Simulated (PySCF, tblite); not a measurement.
# C3H10BN: geometry, infrared bands, NMR shifts and spin-spin couplings, part 2 of 2

tblite 0.8.0 and PySCF 2.14.0. Atoms count from 0. Earlier steps stand in the parts before.

## 5. J couplings: B3LYP/pcJ-1

The job: settings as JSON, then the geometry in Å.

```
{"job": {"kind": "j", "xc": "B3LYP", "basis": "pcJ-1"}, "charge": 0, "multiplicity": 1}
C      1.982943     0.525938     0.073003
C      0.879928    -0.521284     0.231602
B     -0.610739    -0.029153    -0.050992
C     -1.826363    -1.052468     0.045347
N     -0.872080     1.287538    -0.385602
H      1.999472     0.915915    -0.943356
H      2.961647     0.096709     0.283425
H      1.827315     1.356323     0.759834
H      1.105885    -1.365274    -0.426013
H      0.930533    -0.925713     1.246535
H     -2.604790    -0.686441     0.712324
H     -2.293619    -1.193100    -0.928125
H     -1.527160    -2.034221     0.402163
H     -1.796477     1.639846    -0.569371
H     -0.160908     1.993375    -0.472684
```

With the program's defaults for keys left out, this is: B3LYP/pcJ-1 indirect spin-spin coupling, non-relativistic, gas phase.

The program printed:

```text
coarse grid: 11608 points
cycle   1  E = -199.9003161836  dE =  2.306e-01  |g| = 6.273e-01  |ddm| = 2.805e+00
cycle   2  E = -199.8499105245  dE =  5.041e-02  |g| = 7.812e-01  |ddm| = 1.133e+00
cycle   3  E = -199.9992025559  dE = -1.493e-01  |g| = 5.069e-02  |ddm| = 6.511e-01
cycle   4  E = -199.9993949663  dE = -1.924e-04  |g| = 4.177e-02  |ddm| = 5.973e-02
cycle   5  E = -199.9997730366  dE = -3.781e-04  |g| = 4.461e-03  |ddm| = 2.632e-02
cycle   6  E = -199.9997769598  dE = -3.923e-06  |g| = 1.305e-03  |ddm| = 4.173e-03
final grid: 109544 points
cycle   7  E = -200.0348993223  dE = -1.045e-04  |g| = 8.141e-03  |ddm| = 2.690e-02
cycle   8  E = -200.0348908877  dE =  8.435e-06  |g| = 1.016e-02  |ddm| = 1.250e-02
cycle   9  E = -200.0349147370  dE = -2.385e-05  |g| = 6.540e-04  |ddm| = 6.970e-03
cycle  10  E = -200.0349147634  dE = -2.643e-08  |g| = 5.504e-04  |ddm| = 7.353e-04
cycle  11  E = -200.0349148275  dE = -6.409e-08  |g| = 5.050e-05  |ddm| = 3.350e-04
cycle  12  E = -200.0349148280  dE = -5.131e-10  |g| = 1.801e-05  |ddm| = 5.259e-05
converged SCF energy = -200.0349148280

Indirect spin-spin couplings (Hz)
  i      j    bonds     total        FC       PSO       DSO        SD
  0 C    1 C    1     31.439    31.307    -0.028     0.160         -
  0 C    2 B    2     -1.874    -1.792    -0.058     0.007    -0.031
  0 C    3 C    3      2.888     2.900     0.041    -0.052         -
  0 C    4 N    3     -1.809    -1.818     0.021    -0.006    -0.005
  0 C    5 H    1    129.157   127.235     1.299     0.623         -
  0 C    6 H    1    133.082   131.247     1.257     0.578         -
  0 C    7 H    1    128.918   126.987     1.306     0.625         -
  0 C    8 H    2     -3.731    -3.766     0.240    -0.206         -
  0 C    9 H    2     -3.882    -3.917     0.240    -0.205         -
  0 C   10 H    4      0.495     0.513     0.220    -0.239         -
  0 C   11 H    4      0.266     0.283     0.207    -0.224         -
  0 C   12 H    4      0.452     0.472     0.177    -0.197         -
  0 C   13 H    4      0.529     0.528     0.402    -0.401         -
  1 C    2 B    1     55.635    56.377    -1.508     0.267     0.499
  1 C    3 C    2      7.410     7.580    -0.179     0.009         -
  1 C    4 N    2     -2.324    -2.485     0.156     0.000     0.004
  1 C    5 H    2     -2.939    -3.054     0.313    -0.198         -
  1 C    6 H    2     -3.721    -3.757     0.281    -0.245         -
  1 C    7 H    2     -2.955    -3.073     0.317    -0.199         -
  1 C    8 H    1    122.093   119.818     1.496     0.778         -
  1 C    9 H    1    121.730   119.446     1.506     0.779         -
  1 C   10 H    3      2.411     2.444     0.212    -0.245         -
  1 C   11 H    3      1.180     1.210     0.175    -0.206         -
  1 C   12 H    3      3.651     3.632    -0.097     0.117         -
  1 C   13 H    3      7.955     8.063     0.410    -0.518         -
  1 C   14 H    3      3.234     3.333    -0.086    -0.013         -
  2 B    3 C    1     55.177    55.669    -1.243     0.229     0.522
  2 B    4 N    1    -30.918   -33.535     3.073    -0.093    -0.364
  2 B    5 H    3      1.855     1.983    -0.122     0.018    -0.024
  2 B    6 H    3      9.020     9.023     0.451    -0.470     0.016
  2 B    7 H    3      1.800     1.939    -0.126     0.012    -0.025
  2 B    8 H    2     -5.259    -5.277    -0.096    -0.019     0.132
  2 B    9 H    2     -5.248    -5.293    -0.080    -0.015     0.139
  2 B   10 H    2     -5.025    -5.035     0.045    -0.148     0.113
  2 B   11 H    2     -4.971    -5.060     0.080    -0.127     0.136
  2 B   12 H    2     -5.233    -4.981    -0.163    -0.154     0.066
  2 B   13 H    2      0.674     2.006    -0.275    -0.913    -0.145
  2 B   14 H    2      0.377     1.720    -0.300    -0.886    -0.157
  3 C    4 N    2     -2.950    -3.112     0.160     0.005    -0.004
  3 C    5 H    4     -0.281    -0.263     0.166    -0.185         -
  3 C    6 H    4      0.283     0.288     0.241    -0.246         -
  3 C    7 H    4     -0.280    -0.259     0.171    -0.192         -
  3 C    8 H    3      0.760     0.786    -0.036     0.009         -
  3 C    9 H    3      0.568     0.597    -0.025    -0.005         -
  3 C   10 H    1    119.710   117.283     1.873     0.555         -
  3 C   11 H    1    118.936   116.486     1.896     0.554         -
  3 C   12 H    1    127.216   124.968     1.701     0.546         -
  3 C   13 H    3      3.828     3.902    -0.057    -0.017         -
  3 C   14 H    3      8.895     8.990     0.453    -0.548         -
  4 N    6 H    4     -0.217    -0.244    -0.116     0.131     0.012
  4 N    8 H    3     -1.388    -1.436    -0.082     0.125     0.006
  4 N    9 H    3     -1.211    -1.257    -0.078     0.120     0.004
  4 N   10 H    3     -1.300    -1.384     0.049     0.021     0.014
  4 N   11 H    3     -0.867    -0.940     0.031     0.036     0.006
  4 N   12 H    3     -5.334    -5.380    -0.122     0.170    -0.001
  4 N   13 H    1    -84.429   -80.974    -2.818    -0.254    -0.383
  4 N   14 H    1    -84.286   -80.910    -2.721    -0.267    -0.388
  5 H    6 H    2    -13.541   -13.635     2.789    -2.695         -
  5 H    7 H    2    -12.209   -12.337     2.750    -2.621         -
  5 H    8 H    3      3.530     3.643     0.446    -0.559         -
  5 H    9 H    3     15.531    15.625     2.768    -2.862         -
  6 H    7 H    2    -13.583   -13.679     2.784    -2.688         -
  6 H    8 H    3      4.528     4.655     0.351    -0.478         -
  6 H    9 H    3      4.453     4.580     0.364    -0.492         -
  6 H   12 H    5      0.216     0.245     0.670    -0.698         -
  6 H   13 H    5     -0.285    -0.191     1.628    -1.721         -
  6 H   14 H    5     -0.171    -0.149     0.959    -0.981         -
  7 H    8 H    3     15.567    15.660     2.766    -2.860         -
  7 H    9 H    3      3.657     3.769     0.429    -0.540         -
  8 H    9 H    2    -18.968   -19.203     2.301    -2.066         -
  8 H   10 H    4      1.357     1.433     1.295    -1.371         -
  8 H   11 H    4      0.273     0.326     0.209    -0.262         -
  8 H   13 H    4     -0.384    -0.249     1.720    -1.855         -
  8 H   14 H    4     -0.803    -0.659     1.168    -1.312         -
  9 H   11 H    4      1.524     1.603     1.239    -1.318         -
  9 H   13 H    4     -0.514    -0.379     1.710    -1.845         -
  9 H   14 H    4     -0.828    -0.684     1.105    -1.249         -
 10 H   11 H    2    -18.163   -18.364     2.819    -2.618         -
 10 H   12 H    2    -13.991   -14.149     2.866    -2.708         -
 10 H   13 H    4     -0.801    -0.733    -0.655     0.587         -
 10 H   14 H    4     -0.978    -0.842     1.755    -1.891         -
 11 H   12 H    2    -15.038   -15.201     2.849    -2.686         -
 11 H   13 H    4     -0.960    -0.869    -0.336     0.245         -
 11 H   14 H    4     -1.315    -1.178     1.724    -1.860         -
 12 H   14 H    4      2.675     2.812     1.831    -1.968         -
 13 H   14 H    2     -2.018    -2.785     6.089    -5.322         -
```

It took 89 s on 1 thread of Intel Xeon at 2.50GHz, shared host; peak memory 0.95 GiB.

A choice of the couplings up to four bonds, sorted by the number of bonds, with means over like pairs; isotopes 11B, 13C, 1H, 15N:

| pair | bonds | J (Hz) | Fermi contact (Hz) | dihedral (°) |
| --- | --- | --- | --- | --- |
| C0–H5 | 1 | 130.4 | 128.5 | – |
| C3–H10 | 1 | 122.0 | 119.6 | – |
| C1–H8 | 1 | 121.9 | 119.6 | – |
| N4–H13 | 1 | -84.4 | -80.9 | – |
| C1–B2 | 1 | 55.6 | 56.4 | – |
| B2–C3 | 1 | 55.2 | 55.7 | – |
| C0–C1 | 1 | 31.4 | 31.3 | – |
| B2–N4 | 1 | -30.9 | -33.5 | – |
| H8–H9 | 2 | -19.0 | -19.2 | – |
| H10–H11 | 2 | -15.7 | -15.9 | – |
| H5–H6 | 2 | -13.1 | -13.2 | – |
| C1–C3 | 2 | 7.4 | 7.6 | – |
| B2–H8 | 2 | -5.3 | -5.3 | – |
| B2–H10 | 2 | -5.1 | -5.0 | – |
| C0–H8 | 2 | -3.8 | -3.8 | – |
| C1–H5 | 2 | -3.2 | -3.3 | – |
| C3–N4 | 2 | -3.0 | -3.1 | – |
| H5–H8 | 3 | 7.9 | 8.0 | – |
| C3–H13 | 3 | 6.4 | 6.4 | – |
| C1–H13 | 3 | 5.6 | 5.7 | – |
| B2–H5 | 3 | 4.2 | 4.3 | – |
| C0–C3 | 3 | 2.9 | 2.9 | 178 |
| N4–H10 | 3 | -2.5 | -2.6 | – |
| C1–H10 | 3 | 2.4 | 2.4 | – |
| C0–N4 | 3 | -1.8 | -1.8 | -2 |
| N4–H8 | 3 | -1.3 | -1.3 | -125 |

The spin-dipole term was solved for some atoms only; pairs without it lack that part.

Quadrupole couplings from the field gradients of the same density:

| atom | isotope | eQq/h (MHz) | η |
| --- | --- | --- | --- |
| B2 | 11B | 3.944 | 0.16 |
| N4 | 14N | -3.139 | 0.71 |

## 6. Results

The summary covers parts 1 to 2.

```
                                                              quantity                       value
                             strongest single infrared mode (GFN2-xTB)        606 cm⁻¹, 179 km/mol
                                          zero-point energy (GFN2-xTB)               82.8 kcal/mol
                                ¹³C shifts against TMS (PBE0/pcSseg-1)         17.3, 10.0, 3.0 ppm
¹H shifts against TMS (PBE0/pcSseg-1, means over atoms taken as alike)  3.86, 0.98, 0.96, 0.22 ppm
                           ¹¹B shifts against BF3·OEt2 (PBE0/pcSseg-1)                    44.7 ppm
                                ¹⁵N shifts against NH3 (PBE0/pcSseg-1)                   104.1 ppm
                                 surface potential, least and greatest          -0.60 V and 1.55 V
                           largest coupling of the table (B3LYP/pcJ-1)     ¹J(C,H) C0–H5, 130.4 Hz
```

What this shows: Over 153 steps the energy fell by 1.772 eV; of the close pairs, B2–N4 changed most, 1.540 to 1.383 Å. The lowest mode is imaginary (67i cm⁻¹), so the xTB geometry is not a minimum. The strongest single mode, at 606 cm⁻¹, moves mainly H14 and H13. GFN2-xTB is a fitted tight-binding method: band positions and strengths are rough. Its intensities can rank the bands wrongly. At PBE0/pcSseg-1: The widest tensor belongs to N4: span 138 ppm, with a paramagnetic part of -154 ppm. Of the pairs tabulated at B3LYP/pcJ-1, C0–H5 (mean over like pairs) couples most strongly (130.4 Hz; Fermi contact 128.5 Hz). Couplings across rotatable bonds belong to this one conformer; where others are populated, the observed values are averages.
